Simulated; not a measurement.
# CuF: a trial structure relaxed, part 3 of 3

Where does CuF go from the start given, hexagonal BN type (P6_3/mmc, No. 194)?

DFT PBE, scalar-relativistic, plane waves, PAW.

### 4 Relaxing cell and atoms

input.yaml reads:

```yaml
crystal:
  lattice:
    - [3.5292113054, 0.0, 0.0]
    - [-1.7646056527, 3.0563866458, 0.0]
    - [0.0, 0.0, 5.5507704092]
  atoms:
    - { symbol: Cu, position: [0.3333333333, 0.6666666667, 0.25] }
    - { symbol: Cu, position: [0.6666666667, 0.3333333333, 0.75] }
    - { symbol: F, position: [0.3333333333, 0.6666666667, 0.75] }
    - { symbol: F, position: [0.6666666667, 0.3333333333, 0.25] }
basis:
  ecutwfc: 420
kpoints:
  mp_grid: { grid: [18, 18, 8] }
hamiltonian:
  xc: pbe
scf:
  occupations: { method: gaussian, width: 0.1 }
output:
  forces: true
  stress: true
  eigenvalues: true
relax:
  adjacent_minimum: "off"
  f_tol: 0.01
  max_steps: 80
  cell: { stress_tol: 0.05 }
```

On the command line:

```sh
> dft run input.yaml --threads 1 --pin off --max-ram 2560MiB --backend cpu --events-out ev --progress --plain --runs-dir out
```

The log of the run (excerpt; [...] marks lines left out):

```text
Warning: RAYON_NUM_THREADS=1 ignored (pool sized by the plan → 1); use --threads N
[...]
Pseudopotentials: kind: paw
Pseudopotential: Cu, paw, valence charge 19, recommended cutoff 420 eV (normal), Cu.paw
Pseudopotential: F, paw, valence charge 7, recommended cutoff 420 eV (normal), F.paw
Functional definition: PBE
[...]
Crystal: 4 atoms, lattice volume = 59.874 Å³
[...]
  cell:  # Å, volume = 59.9064 Å³
    - [3.5335124519253, -1.1582806872229067e-34, 0.0]
    - [-1.76675622596265, 3.0601115479559495, 0.0]
    - [0.0, 0.0, 5.540248260089453]
  atoms:
    - { symbol: Cu, position: [0.33333333333333326, 0.6666666666666665, 0.24999999999999997] }
    - { symbol: Cu, position: [0.6666666666666665, 0.33333333333333326, 0.75] }
    - { symbol: F, position: [0.33333333333333326, 0.6666666666666665, 0.75] }
    - { symbol: F, position: [0.6666666666666665, 0.33333333333333326, 0.24999999999999997] }
```

Wall time 64 s (1 thread of Arm Neoverse V2, shared host); peak memory 0.52 GiB.

Step by step:

```
step  energy from step 1 (eV/cell)  largest force component (eV/Å)  pressure (GPa)  volume (Å³)
   1                        0.0000                          0.0000            0.13        59.87
   2                        0.0000                          0.0000            0.09        59.90
   3                        0.0000                          0.0000           -0.01        59.91
   4                       -0.0001                          0.0000           -0.01        59.91
```

Step 1 is the start. Step 4 repeats the geometry before it on a plane-wave basis chosen anew for that cell, so its energy need not be comparable with the rows above.

|  | before | after | change |
| --- | --- | --- | --- |
| a (Å) | 3.529 | 3.534 | +0.1 % |
| b (Å) | 3.529 | 3.534 | +0.1 % |
| c (Å) | 5.551 | 5.540 | -0.2 % |
| volume (Å³/atom) | 14.97 | 14.98 | +0.1 % |
| shortest distance (Å) | 2.038 | 2.040 | +0.1 % |
| space group (0.01 Å) | P6_3/mmc | P6_3/mmc | same |

Forces and stress were held to the start's 24 operations: a distortion of lower symmetry was not tested.

### 5 A run with other settings

Changes to input.yaml since step 4:

```diff
@@ -18,6 +18,7 @@
   occupations: { method: gaussian, width: 0.1 }
+  max_iter: 100
 output:
   forces: true
+  eigenvalues: true
   stress: true
-  eigenvalues: true
 relax:
@@ -27 +28,4 @@
   cell: { stress_tol: 0.05 }
+magnetization:
+  spin_polarized: true
+  initial_magnetization: 40
```

On the command line:

```sh
> dft run input.yaml --threads 1 --pin off --max-ram 2560MiB --backend cpu --events-out ev --progress --plain --runs-dir out
```

The log of the run (excerpt; [...] marks lines left out):

```text
Warning: RAYON_NUM_THREADS=1 ignored (pool sized by the plan → 1); use --threads N
[...]
[... 4 set-up lines as earlier in the session ...]
[...]
Crystal: 4 atoms, lattice volume = 59.874 Å³
Basis set: ecut = 420 eV, 1141 PW (Γ), exchange–correlation on 48×48×80 points (8 copies of the dense FFT grid, shifted against one another)
[...]
WARN: the starting moments were not kept: the SCF closed with an absolute magnetisation of 8.6e-6 μB, where they sum to 40 μB in size (4 sites). That is at most 0.1 of that sum. Measured as dr2_m measures the in/out step, that magnetisation stands 4.0e-11 eV from none, at or under the [...]
--- Relaxed structure (3 steps of the walk, 3 accepted, 1 SCFs on fresh bases) ---
  F+E_penalty+E_count = -14864.64579163 eV   max|allowed force component| = 7.401e-17 eV/Å   (the final SCF, on the basis selected at the relaxed cell)
  cell:  # Å, volume = 59.9075 Å³
    - [3.5335052708772836, 0.0, 0.0]
    - [-1.7667526354386418, 3.060105328985942, 0.0]
    - [0.0, 0.0, 5.540375339212506]
  atoms:
    - { symbol: Cu, position: [0.3333333333333332, 0.6666666666666664, 0.25] }
    - { symbol: Cu, position: [0.6666666666666665, 0.3333333333333332, 0.7500000000000001] }
    - { symbol: F, position: [0.3333333333333332, 0.6666666666666664, 0.7500000000000001] }
    - { symbol: F, position: [0.6666666666666665, 0.3333333333333332, 0.25] }
```

Wall time 4.7 min (1 thread of Arm Neoverse V2, shared host); peak memory 0.93 GiB.

### 6 Checking the result

The run converged and reported no error, with warnings (seeded moment not kept). Its log warns: «the starting moments were not kept: the SCF closed with an absolute magnetisation of 8.6e-6 μB, where they sum to 40 μB in size (4 sites) ...»

The suspect setting: magnetization.spin_polarized is true; magnetization.initial_magnetization is 40. What could go wrong: unrealistic starting moment. The run ends with a total moment of 0.00 μB. Here it did no harm, as the sound run's energy shows (within 1 meV an atom).

The way back: delete magnetization.spin_polarized and magnetization.initial_magnetization (the default then holds).

| run | ending | energy change | pressure (GPa) | gap (eV) | force (eV/Å) | cycles | time |
| --- | --- | --- | --- | --- | --- | --- | --- |
| step 4 | converged | 0 | 0.0 | 0.00 | 0.00 | - | 64 s |
| altered | converged | 0.0 meV/atom | 0.0 | 0.00 | 0.00 | - | 4.7 min |

With the changed spin polarisation the energy stays within 0.5 meV/atom: no moment survives, so both runs end on the same non-magnetic state.

### 7 Results

The summary covers parts 1 to 3. Changes of volume or cell count from the first structure of part 1.

Formation energies count from the elements, computed with the same settings in runs not shown here.

| quantity | value |
| --- | --- |
| cell | a = 3.534 Å, b = 3.534 Å, c = 5.540 Å, α = 90.00°, β = 90.00°, γ = 120.00° |
| space group | P6_3/mmc (No. 194) |
| volume | 14.98 Å³/atom |
| gap on the mesh | none (metal) |
| formation energy from the elements | -0.776 eV/atom |

The space group stayed P6_3/mmc, and from the first guess the volume went from 11.15 to 14.98 Å³/atom. With -0.78 eV/atom it lies under the elements, which doesn't yet make it stable against other compounds of them. A spin-polarised run here lost its starting moments, which speaks against magnetism, though one start doesn't rule it out.
